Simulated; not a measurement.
# TaAs: one candidate of a structure search, part 2 of 2

Aim: relax a trial structure of TaAs and see where it ends.

DFT PBE, scalar-relativistic, plane waves, PAW. Earlier steps stand in the parts before.

**4. Coarse relaxation, continued**

The end of the coarse run is the new start.

Input file input.yaml:

```yaml
crystal:
  lattice:
    - [3.5444779977, 0.4651195631, 0.0]
    - [-0.4622037692, 3.5448593992, 0.0]
    - [0.0, 0.0, 23.8]
  atoms:
    - { symbol: Ta, position: [0.0, 0.0, 0.2941176471] }
    - { symbol: As, position: [0.5, 0.5, 0.2941176471] }
  periodic: [true, true, false]
basis:
  ecutwfc: 420
kpoints:
  mp_grid: { grid: [6, 6, 1] }
hamiltonian:
  xc: pbe
scf:
  occupations: { method: gaussian, width: 0.1 }
  lower_state_search: "off"
output:
  forces: true
  stress: true
  eigenvalues: true
relax:
  adjacent_minimum: "off"
  f_tol: 0.04
  max_steps: 70
  cell: { stress_2d_tol: 0.16 }
```

The run is started by

```
dft run input.yaml --threads 1 --pin off --max-ram 2048MiB --backend cpu --events-out ev --progress --plain --runs-dir out
```

What it wrote, shortened:

```text
Warning: RAYON_NUM_THREADS=1 ignored (pool sized by the plan → 1); use --threads N
[...]
Pseudopotentials: kind: paw
Pseudopotential: Ta, paw, valence charge 13, recommended cutoff 420 eV (normal), Ta.paw
Pseudopotential: As, paw, valence charge 15, recommended cutoff 420 eV (normal), As.paw
Functional definition: PBE
[...]
Crystal: 2 atoms, lattice volume = 304.156 Å³
Basis set: ecut = 420 eV, 5887 PW (Γ), exchange–correlation on 48×48×320 points (8 copies of the dense FFT grid, shifted against one another)
Bands: 18, of which v1, the nominal top of the filled ones, is band 14 counted from 1 (13 counted from 0)
Symmetry: 8 space group operations
Space group: Cmmm (ITA 65), of the structure as read, at distance tolerance 6.7e-5 Å
k-points: 13 of 36
[...]
SCF iter   1: F=—  HF=-14786.377810 eV  |F-HF|=—  |Δ(HF+E_count)|=         —  Δρ=4.44e-3  dr2=9.85e-2  ethr=1.77e-3  ⟨swp⟩=10.1  Hψ=1638  notcnv=0
[...]
--- 2D stress c σ (N/m, compression-positive) ---
        0.029276      -0.000372       0.000000
       -0.000372       0.029077       0.000000
        0.000000       0.000000       0.000000
  P = ½ c Tr σ = 0.0292 N/m
--- Band table (eV; the first three rows and the last of 13) ---
  k-point 0: bands = ["-73.5750", "-40.4228", "-40.3964", "-40.3927", "-40.3927", "-40.3574", "-40.1086", "-40.1086", "-39.9841", "-17.4171", "-7.5473", "-7.3690", "-5.2946", "-5.1510", "-5.1510", "-4.7285", "-3.9791", "-3.9791"]
[...]
--- Relaxed structure (2 steps of the walk, 2 accepted, 1 SCFs on fresh bases) ---
  F+E_penalty+E_count = -14786.36205900 eV   max|allowed force component| = 2.367e-30 eV/Å   (the final SCF, on the basis selected at the relaxed cell)
  cell:  # Å, volume = 303.5209 Å³
    - [3.5409653666734653, 0.46318710158025955, 0.0]
    - [-0.4631677308591048, 3.540967900467625, 0.0]
    - [0.0, 0.0, 23.8]
  atoms:
    - { symbol: Ta, position: [7.693805182473842e-35, 1.7070099926284446e-35, 0.29411764710000005] }
    - { symbol: As, position: [0.49999999999999994, 0.49999999999999994, 0.29411764710000005] }
```

It took 14 s on 1 thread of Arm Neoverse V2, shared host; peak memory 0.47 GiB.

The steps of the relaxation:

| step | energy from step 1 (eV/cell) | largest force component (eV/Å) | area (Å²) |
| --- | --- | --- | --- |
| 1 | 0.0000 | 0.0000 | 12.780 |
| 2 | -0.0001 | 0.0000 | 12.753 |
| 3 | -0.0001 | 0.0000 | 12.753 |

Step 1 is the start. The plane-wave basis is chosen anew at step 3, where the geometry repeats and the energy can jump.

|  | before | after |
| --- | --- | --- |
| a (Å) | 3.575 | 3.571 |
| b (Å) | 3.575 | 3.571 |
| γ (°) | 90.0 | 90.0 |
| area (Å²/atom) | 6.39 | 6.38 |
| thickness between outermost nuclei (Å) | 0.00 | 0.00 |
| shortest distance (Å) | 2.527 | 2.525 |
| layer group | p4/mmm (No. 61) | p4/mmm (No. 61) |

**5. Final relaxation**

The end of the coarse run is the new start.

Input file input.yaml:

```yaml
crystal:
  lattice:
    - [3.5409653667, 0.4631871016, 0.0]
    - [-0.4631677309, 3.5409679005, 0.0]
    - [0.0, 0.0, 23.8]
  atoms:
    - { symbol: Ta, position: [0.0, 0.0, 0.2941176471] }
    - { symbol: As, position: [0.5, 0.5, 0.2941176471] }
  periodic: [true, true, false]
basis:
  ecutwfc: 420
kpoints:
  mp_grid: { grid: [16, 16, 1] }
hamiltonian:
  xc: pbe
scf:
  occupations: { method: gaussian, width: 0.1 }
output:
  forces: true
  stress: true
  eigenvalues: true
relax:
  adjacent_minimum: "off"
  f_tol: 0.01
  max_steps: 80
  cell: { stress_2d_tol: 0.02 }
```

The run is started by

```
dft run input.yaml --threads 1 --pin off --max-ram 2048MiB --backend cpu --events-out ev --progress --plain --runs-dir out
```

What it wrote, shortened:

```text
Warning: 8 symmetry operations that the atoms keep within the bar at which the run's group was sought (crystal.symmetry.tolerance 1.0e-5, or twice it) were not taken beside the 8 unitary ones that the detection took (of a slab, those that keep its plane). If the more symmetric cell is [...]
Warning: RAYON_NUM_THREADS=1 ignored (pool sized by the plan → 1); use --threads N
[...]
Pseudopotentials: kind: paw
Pseudopotential: Ta, paw, valence charge 13, recommended cutoff 420 eV (normal), Ta.paw
Pseudopotential: As, paw, valence charge 15, recommended cutoff 420 eV (normal), As.paw
Functional definition: PBE
[...]
Crystal: 2 atoms, lattice volume = 303.521 Å³
Basis set: ecut = 420 eV, 5883 PW (Γ), exchange–correlation on 48×48×320 points (8 copies of the dense FFT grid, shifted against one another)
Bands: 18, of which v1, the nominal top of the filled ones, is band 14 counted from 1 (13 counted from 0)
Symmetry: 8 space group operations
k-points: 73 of 256
[...]
Fermi energy:    -4.595962 eV
[...]
--- Forces (eV/Å), atoms counted from 1 ---
  atom   1  Ta     0.00000000     0.00000000     0.00000000
  atom   2  As     0.00000000     0.00000000     0.00000000
[...]
--- 2D stress c σ (N/m, compression-positive) ---
        0.012378       0.000003       0.000000
        0.000003       0.012379       0.000000
        0.000000       0.000000       0.000000
  P = ½ c Tr σ = 0.0124 N/m
--- Band table (eV; the first three rows and the last of 73) ---
  k-point 0: bands = ["-73.4486", "-40.3233", "-40.2942", "-40.2919", "-40.2919", "-40.2543", "-39.9723", "-39.9723", "-39.8876", "-17.3078", "-7.4643", "-7.2400", "-5.2254", "-5.0295", "-5.0295", "-4.5944", "-3.8815", "-3.8815"]
[...]
--- Relaxed structure (2 steps of the walk, 2 accepted, 1 SCFs on fresh bases) ---
  F+E_penalty+E_count = -14786.34056798 eV   max|allowed force component| = 3.155e-30 eV/Å   (the final SCF, on the basis selected at the relaxed cell)
  cell:  # Å, volume = 303.2133 Å³
    - [3.539172334135746, 0.46294264803790874, 0.0]
    - [-0.46294277432555775, 3.5391723176166447, 0.0]
    - [0.0, 0.0, 23.8]
  atoms:
    - { symbol: Ta, position: [0.0, 0.0, 0.29411764709999993] }
    - { symbol: As, position: [0.49999999999999994, 0.5, 0.29411764709999993] }
```

Wall time 69 s (1 thread of Arm Neoverse V2, shared host); peak memory 0.68 GiB.

Step by step:

| step | energy from step 1 (eV/cell) | largest force component (eV/Å) | area (Å²) |
| --- | --- | --- | --- |
| 1 | 0.0000 | 0.0000 | 12.753 |
| 2 | 0.0000 | 0.0000 | 12.740 |
| 3 | 0.0000 | 0.0000 | 12.740 |

Step 1 is the start. The plane-wave basis is chosen anew at step 3, where the geometry repeats and the energy can jump.

|  | before | after |
| --- | --- | --- |
| a (Å) | 3.571 | 3.569 |
| b (Å) | 3.571 | 3.569 |
| γ (°) | 90.0 | 90.0 |
| area (Å²/atom) | 6.38 | 6.37 |
| thickness between outermost nuclei (Å) | 0.00 | 0.00 |
| shortest distance (Å) | 2.525 | 2.524 |
| layer group | p4/mmm (No. 61) | p4/mmm (No. 61) |

**6. Summary of results**

This closing draws on all 2 parts. Changes of volume or cell count from the first structure of part 1.

| quantity | value |
| --- | --- |
| symmetry at the end (tolerance 0.05 Å) | layer group p4/mmm (No. 61) |
| relaxed cell | a = 3.569 Å, b = 3.569 Å, γ = 90.0° |
| area | 6.37 Å²/atom |
| thickness between outermost nuclei | 0.00 Å |
| energy over the elements | +1.03 eV/atom |
| gap on the mesh | none (metal) |

What this shows: The symmetry goes from layer group cmmm (No. 47) to layer group p4/mmm (No. 61), and the area per atom shrinks by 19.8 % from the first guess. The formation energy is positive, so the separate elements lie lower. No finished test with a distortion of lower symmetry is shown, so the end may be a saddle point. The runs treat Ta without spin-orbit coupling.
